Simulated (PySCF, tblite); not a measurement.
# GeH12OSi4: geometry, infrared bands and NMR shifts

Wanted: the infrared bands and NMR shifts of GeH12OSi4 (`O[Si@@H]([SiH3])[SiH2][GeH2][SiH3]`), by calculation.

Programs: tblite 0.8.0 and PySCF 2.14.0, with density-fitted response routines of our own. Each step states its level of theory. These are calculated values for one molecule in the gas phase, unless marked as measured. Atoms count from 0, in the outputs and in this text.

### Step 1. Starting geometry

18 atoms, charge 0, multiplicity 1; geometry from: force field or distance geometry start.

Bonds of the start (Å): O0–Si1 1.71, Si1–Si2 2.24, Si1–Si3 2.23, Si3–Ge4 2.33, Ge4–Si5 2.30, O0–H6 0.98, Si1–H7 1.47, Si2–H8 1.46, Si2–H9 1.48, Si2–H10 1.48, Si3–H11 1.47, Si3–H12 1.49, Ge4–H13 1.54, Ge4–H14 1.55, Si5–H15 1.47, Si5–H16 1.48, Si5–H17 1.47.

### Step 2. Optimising the geometry with GFN2-xTB

Job settings and geometry (Å):

```
{"job": {"kind": "relax", "xc": "GFN2-xTB", "basis": "xTB"}, "charge": 0, "multiplicity": 1}
O     -2.644400     0.626300    -2.246300
Si    -1.748200     0.835300    -0.801600
Si    -2.993400    -0.026800     0.851600
Si     0.253500    -0.144200    -0.934300
Ge     1.616800     0.402600     0.869900
Si     3.555000    -0.823800     0.644700
H     -2.078500     0.088100    -2.846000
H     -1.630000     2.282400    -0.574700
H     -2.168100    -0.989000     1.575900
H     -4.176300    -0.704600     0.274400
H     -3.497800     1.044600     1.735500
H      0.868700     0.294400    -2.191400
H      0.028200    -1.610900    -0.992300
H      1.938800     1.911000     0.784700
H      0.856800     0.103800     2.184300
H      4.649300    -0.233200     1.430800
H      3.888100    -0.828000    -0.793500
H      3.272800    -2.221800     1.016600
```

On the command line:

```bash
OMP_NUM_THREADS=1 python probes_run.py task.json out
```

One launch serves the whole session: the jobs run in the order shown.

Output:

```text
step      E/eV     max force
  0    -517.96598    2.164
  1    -518.10706    0.961
  2    -518.16299    0.736
  3    -518.19781    0.771
  4    -518.31996    0.505
  5    -518.34295    0.434
  6    -518.36513    0.375
  7    -518.37873    0.339
  8    -518.39547    0.328
  9    -518.41081    0.328
 10    -518.42509    0.322
 11    -518.43466    0.281
 12    -518.44045    0.199
 13    -518.44412    0.144
 14    -518.44706    0.123
 15    -518.45074    0.158
 16    -518.45588    0.212
 17    -518.46152    0.190
 18    -518.46607    0.149
 19    -518.46950    0.150
 20    -518.47301    0.199
 21    -518.47808    0.311
 22    -518.48522    0.366
 23    -518.49285    0.298
 24    -518.49995    0.211
 25    -518.50655    0.256
 26    -518.51217    0.276
 27    -518.51401    0.684
 28    -518.52326    0.259
 29    -518.52941    0.162
 30    -518.53696    0.196
 31    -518.53969    0.150
 32    -518.54501    0.162
 33    -518.54900    0.227
 34    -518.55327    0.228
 35    -518.55681    0.151
 36    -518.55851    0.080
 37    -518.55931    0.055
 38    -518.55983    0.056
 39    -518.56114    0.076
 40    -518.56228    0.089
 41    -518.56344    0.084
 42    -518.56407    0.054
 43    -518.56438    0.045
 44    -518.56464    0.047
 45    -518.56516    0.065
 46    -518.56608    0.114
 47    -518.56748    0.141
 48    -518.56881    0.109
 49    -518.56960    0.043
 50    -518.57002    0.044
 51    -518.57043    0.055
 52    -518.57099    0.081
 53    -518.57164    0.084
 54    -518.57234    0.074
 55    -518.57317    0.104
 56    -518.57425    0.110
 57    -518.57543    0.085
 58    -518.57616    0.051
 59    -518.57644    0.033
 60    -518.57659    0.039
 61    -518.57685    0.050
 62    -518.57723    0.057
 63    -518.57762    0.052
 64    -518.57783    0.037
 65    -518.57792    0.023
 66    -518.57800    0.030
 67    -518.57813    0.034
 68    -518.57832    0.035
 69    -518.57854    0.037
 70    -518.57870    0.024
 71    -518.57878    0.022
 72    -518.57883    0.025
 73    -518.57889    0.026
 74    -518.57901    0.032
 75    -518.57922    0.044
 76    -518.57948    0.044
 77    -518.57968    0.028
 78    -518.57978    0.025
 79    -518.57984    0.023
 80    -518.57993    0.025
 81    -518.58010    0.039
 82    -518.58036    0.044
 83    -518.58061    0.032
 84    -518.58073    0.020
 85    -518.58078    0.019
 86    -518.58082    0.017
 87    -518.58092    0.024
 88    -518.58107    0.031
 89    -518.58125    0.026
 90    -518.58137    0.022
 91    -518.58142    0.019
 92    -518.58146    0.020
 93    -518.58152    0.026
 94    -518.58164    0.028
 95    -518.58179    0.030
 96    -518.58192    0.025
 97    -518.58200    0.017
 98    -518.58205    0.019
 99    -518.58212    0.023
100    -518.58224    0.040
101    -518.58243    0.050
102    -518.58262    0.041
103    -518.58274    0.018
104    -518.58279    0.020
105    -518.58283    0.021
106    -518.58289    0.027
107    -518.58300    0.031
108    -518.58314    0.031
109    -518.58323    0.020
110    -518.58327    0.011
111    -518.58328    0.010
112    -518.58330    0.014
113    -518.58334    0.022
114    -518.58340    0.025
115    -518.58345    0.017
116    -518.58347    0.007
```

Hardware: 1 thread of Arm Neoverse N1, shared host.

The steps of the relaxation: (not every step is listed)

| step | energy from step 0 (eV) | largest force (eV/Å) |
| --- | --- | --- |
| 0 | 0.0000 | 2.1639 |
| 1 | -0.1411 | 0.9609 |
| 2 | -0.1970 | 0.7357 |
| 3 | -0.2318 | 0.7708 |
| 4 | -0.3540 | 0.5053 |
| 5 | -0.3770 | 0.4340 |
| 6 | -0.3992 | 0.3751 |
| 7 | -0.4128 | 0.3388 |
| 8 | -0.4295 | 0.3277 |
| 18 | -0.5001 | 0.1494 |
| 28 | -0.5573 | 0.2593 |
| 38 | -0.5939 | 0.0557 |
| 48 | -0.6028 | 0.1092 |
| 58 | -0.6102 | 0.0515 |
| 68 | -0.6123 | 0.0350 |
| 78 | -0.6138 | 0.0248 |
| 88 | -0.6151 | 0.0311 |
| 98 | -0.6161 | 0.0188 |
| 108 | -0.6172 | 0.0306 |
| 111 | -0.6173 | 0.0103 |
| 112 | -0.6173 | 0.0139 |
| 113 | -0.6174 | 0.0216 |
| 114 | -0.6174 | 0.0249 |
| 115 | -0.6175 | 0.0173 |
| 116 | -0.6175 | 0.0071 |

Close pairs (by a distance rule), those that changed most:

| bond | before (Å) | after (Å) | change (Å) |
| --- | --- | --- | --- |
| Si1–Si3 | 2.232 | 2.328 | +0.096 |
| O0–Si1 | 1.713 | 1.639 | -0.074 |
| Si1–Si2 | 2.242 | 2.312 | +0.070 |
| Ge4–Si5 | 2.305 | 2.345 | +0.040 |
| O0–H6 | 0.985 | 0.953 | -0.032 |
| Ge4–H14 | 1.547 | 1.523 | -0.024 |
| Ge4–H13 | 1.545 | 1.523 | -0.022 |
| Si3–Ge4 | 2.327 | 2.348 | +0.022 |

The end geometry stands in the next job.

### Step 3. Vibrational analysis with GFN2-xTB

Job settings and geometry (Å):

```
{"job": {"kind": "ir", "xc": "GFN2-xTB", "basis": "xTB"}, "charge": 0, "multiplicity": 1}
O     -2.859665     0.536317    -2.106440
Si    -1.866879     0.801319    -0.829182
Si    -3.138387     0.013002     0.933701
Si     0.198341    -0.206934    -1.202608
Ge     1.712223     0.155598     0.555370
Si     3.822062    -0.823183     0.854398
H     -2.651950     0.801491    -2.997681
H     -1.644247     2.265640    -0.766598
H     -2.324477    -0.879695     1.769487
H     -4.322850    -0.749427     0.533034
H     -3.618075     1.079920     1.818214
H      0.861665     0.212348    -2.454062
H      0.080855    -1.664527    -1.387083
H      1.905171     1.661453     0.672922
H      0.943469    -0.044972     1.854997
H      4.628677    -0.113907     1.850174
H      4.572526    -0.823525    -0.404723
H      3.692783    -2.214601     1.294425
```

Output:

```text
mode    cm-1     km/mol
  1     -31.8      0.02
  2       8.9      0.18
  3      19.3      0.20
  4      28.6      0.05
  5      39.2      0.10
  6      70.4      0.61
  7     109.0      1.91
  8     158.5      2.18
  9     167.6      3.30
 10     226.5     22.64
 11     292.2    107.18
 12     326.2      0.34
 13     334.3     10.20
 14     371.4      8.84
 15     406.7     10.35
 16     431.0      6.68
 17     436.9     54.96
 18     445.7     26.86
 19     455.1     23.87
 20     502.7     17.55
 21     546.5     70.92
 22     563.7   1333.14
 23     622.1    328.30
 24     652.4      2.89
 25     678.0      2.57
 26     707.5    126.89
 27     777.1    397.85
 28     782.2    533.16
 29     791.5    252.55
 30     793.8    120.02
 31     803.6    121.91
 32     805.7    188.85
 33     819.1    107.69
 34     832.1    200.11
 35     857.5    206.12
 36     911.1    213.16
 37    1799.0    367.68
 38    1868.6    504.59
 39    2056.1    250.98
 40    2116.8    355.02
 41    2147.7    269.19
 42    2204.6    336.35
 43    2225.6    280.36
 44    2228.7    302.59
 45    2234.9    318.94
 46    2237.0    401.31
 47    2245.9    280.26
 48    3661.5      4.83
```

The strongest bands and the atoms that carry them (share of the mass-weighted mode):

| cm⁻¹ | km/mol | atoms |
| --- | --- | --- |
| 564 | 1333.1 | H11 37 %, H14 15 %, H7 12 % |
| 777 | 397.9 | H6 56 %, O0 20 % |
| 782 | 533.2 | H9 17 %, H17 14 %, H15 14 %, H10 13 % |
| 1799 | 367.7 | H14 53 %, H13 46 % |
| 1869 | 504.6 | H13 53 %, H14 46 % |
| 2117 | 355.0 | H11 95 % |
| 2205 | 336.4 | H8 96 % |
| 2237 | 401.3 | H15 83 %, H17 13 % |

### Step 4. NMR shieldings: PBE0/pcSseg-1

The job, as its differences from that of step 3:

```diff
@@ -1,2 +1,2 @@
-{"job": {"kind": "ir", "xc": "GFN2-xTB", "basis": "xTB"}, "charge": 0, "multiplicity": 1}
+{"job": {"kind": "nmr", "xc": "PBE0", "basis": "pcSseg-1"}, "charge": 0, "multiplicity": 1}
 O     -2.859665     0.536317    -2.106440
```

Method: GIAO PBE0/pcSseg-1 NMR shielding, non-relativistic, gas phase.

Output:

```text
coarse grid: 67912 points
cycle   1  E = -3316.2046466552  dE = -5.720e-01  |g| = 1.085e+00  |ddm| = 3.870e+00
cycle   2  E = -3316.0009951425  dE =  2.037e-01  |g| = 1.445e+00  |ddm| = 2.225e+00
cycle   3  E = -3316.3193112723  dE = -3.183e-01  |g| = 2.449e-01  |ddm| = 1.867e+00
cycle   4  E = -3316.3299095012  dE = -1.060e-02  |g| = 6.434e-02  |ddm| = 2.688e-01
cycle   5  E = -3316.3302496689  dE = -3.402e-04  |g| = 1.173e-02  |ddm| = 4.596e-02
cycle   6  E = -3316.3302730521  dE = -2.338e-05  |g| = 2.582e-03  |ddm| = 1.754e-02
cycle   7  E = -3316.3302753551  dE = -2.303e-06  |g| = 5.592e-04  |ddm| = 5.332e-03
final grid: 136416 points
cycle   8  E = -3316.3303039183  dE = -3.437e-08  |g| = 6.032e-04  |ddm| = 2.233e-03
cycle   9  E = -3316.3303038812  dE =  3.713e-08  |g| = 7.827e-04  |ddm| = 1.828e-03
cycle  10  E = -3316.3303040164  dE = -1.352e-07  |g| = 9.783e-05  |ddm| = 9.528e-04
cycle  11  E = -3316.3303040182  dE = -1.766e-09  |g| = 1.579e-05  |ddm| = 9.901e-05
cycle  12  E = -3316.3303040182  dE = -4.547e-11  |g| = 3.835e-06  |ddm| = 1.741e-05
converged SCF energy = -3316.3303040182

GIAO shielding tensors (ppm)
atom      isotropic    diamagn.    paramagn.     s11        s22        s33       span
  0 O      334.114     382.683     -48.569    270.170    341.664    390.508    120.338
  1 Si     358.796     878.272    -519.476    276.920    335.430    464.038    187.118
  2 Si     463.651     880.489    -416.838    435.233    472.551    483.170     47.937
  3 Si     467.792     882.816    -415.024    454.098    460.626    488.651     34.553
  4 Ge    1768.119    2762.409    -994.290   1756.504   1761.285   1786.569     30.064
  5 Si     454.830     879.500    -424.670    434.641    454.521    475.329     40.688
  6 H       31.543      30.385       1.158     22.659     26.607     45.364     22.706
  7 H       25.537      30.105      -4.568     22.335     25.530     28.746      6.411
  8 H       28.270      30.338      -2.068     24.147     28.121     32.543      8.395
  9 H       27.976      28.737      -0.761     24.646     25.623     33.659      9.013
 10 H       28.108      28.920      -0.812     24.890     25.610     33.824      8.935
 11 H       28.053      30.635      -2.581     23.741     26.287     34.132     10.390
 12 H       28.123      30.773      -2.650     24.206     26.436     33.727      9.520
 13 H       28.796      32.094      -3.298     21.357     24.251     40.780     19.423
 14 H       28.849      32.640      -3.791     21.094     24.940     40.513     19.419
 15 H       27.983      27.684       0.299     23.874     25.524     34.551     10.678
 16 H       28.069      27.882       0.187     23.896     26.087     34.225     10.329
 17 H       28.056      27.933       0.123     23.970     25.910     34.288     10.318
```

It took 77 s on 1 thread of Arm Neoverse N1, shared host; peak memory 1.1 GiB.

The references, computed at this level on geometries of the same kind, shield at (ppm): 1H TMS 31.72, 29Si TMS 349.2, 17O H2O 336.1, 73Ge GeMe4 1331. Their shielding less the atom's gives the shift. The references are single molecules in the gas phase, so shifts against H2O, NH3, PH3, H3PO4 or CFCl3 are not on the usual liquid scales and can be off by tens of ppm. Atoms listed in one row are averaged.

| atoms | environment | σ (ppm) | δ (ppm) |
| --- | --- | --- | --- |
| H7 | hydrogen on a silicon bonded to O, 2 Si | 25.54 | 6.18 |
| H15, H16, H17 | hydrogen on a silicon bonded to Ge | 28.04 | 3.68 |
| H11 | hydrogen on a silicon bonded to Ge, Si | 28.05 | 3.66 |
| H8, H9, H10 | hydrogen on a silicon bonded to Si | 28.12 | 3.60 |
| H12 | hydrogen on a silicon bonded to Ge, Si | 28.12 | 3.59 |
| H13 | hydrogen on a germanium bonded to 2 Si | 28.80 | 2.92 |
| H14 | hydrogen on a germanium bonded to 2 Si | 28.85 | 2.87 |
| H6 | hydrogen on an oxygen bonded to Si | 31.54 | 0.17 |
| O0 | oxygen bonded to Si, H | 334.1 | 2.0 |
| Si1 | silicon bonded to O, 2 Si, H | 358.8 | -9.6 |
| Si5 | silicon bonded to Ge, 3 H | 454.8 | -105.7 |
| Si2 | silicon bonded to Si, 3 H | 463.7 | -114.5 |
| Si3 | silicon bonded to Ge, Si, 2 H | 467.8 | -118.6 |
| Ge4 | germanium bonded to 2 Si, 2 H | 1768 | -437 |

Charges from the same density, by scheme (e):

| atoms | Mulliken | IAO | Hirshfeld | ESP fit |
| --- | --- | --- | --- | --- |
| O0 | -0.56 | -0.79 | -0.31 | -0.70 |
| Si1 | 0.47 | 0.63 | 0.26 | 0.51 |
| Si2 | 0.18 | 0.28 | 0.22 | 0.21 |
| Si3 | 0.15 | 0.14 | 0.14 | 0.00 |
| Ge4 | -0.47 | 0.04 | 0.13 | 0.08 |
| Si5 | 0.41 | 0.34 | 0.22 | 0.27 |

Mayer bond orders: O0–Si1 0.98, Si1–Si2 0.87, Si1–Si3 0.88, Si3–Ge4 0.86, Ge4–Si5 0.89.

### Step 5. What came out

| quantity | value |
| --- | --- |
| strongest single infrared mode (GFN2-xTB) | 564 cm⁻¹, 1333 km/mol |
| zero-point energy (GFN2-xTB) | 62.6 kcal/mol |
| 1H shifts against TMS (PBE0/pcSseg-1, means over atoms taken as alike) | 6.18, 3.68, 3.66, 3.60, 3.59, 2.92, 2.87, 0.17 ppm |
| 17O shifts against H2O (PBE0/pcSseg-1) | 2.0 ppm |
| 29Si shifts against TMS (PBE0/pcSseg-1) | -9.6, -105.7, -114.5, -118.6 ppm |
| 73Ge shifts against GeMe4 (PBE0/pcSseg-1) | -437 ppm |

**Reading.** Relaxing lowered the energy by 0.617 eV in 116 steps; the close pair that moved most is Si1–Si3, from 2.232 to 2.328 Å. The lowest mode is imaginary (32i cm⁻¹), so the xTB geometry is not a minimum. The strongest single mode, at 564 cm⁻¹, has its largest shares on H11, H14 and H7 (the list is cut at 3 atoms). GFN2-xTB is a fitted tight-binding method: band positions and strengths are rough. Its intensities can rank the bands wrongly. At PBE0/pcSseg-1: The widest tensor belongs to Si1: span 187 ppm, with a paramagnetic part of -519 ppm. Spin-orbit coupling is left out, which matters for shieldings and couplings at and beside the heavy atoms.
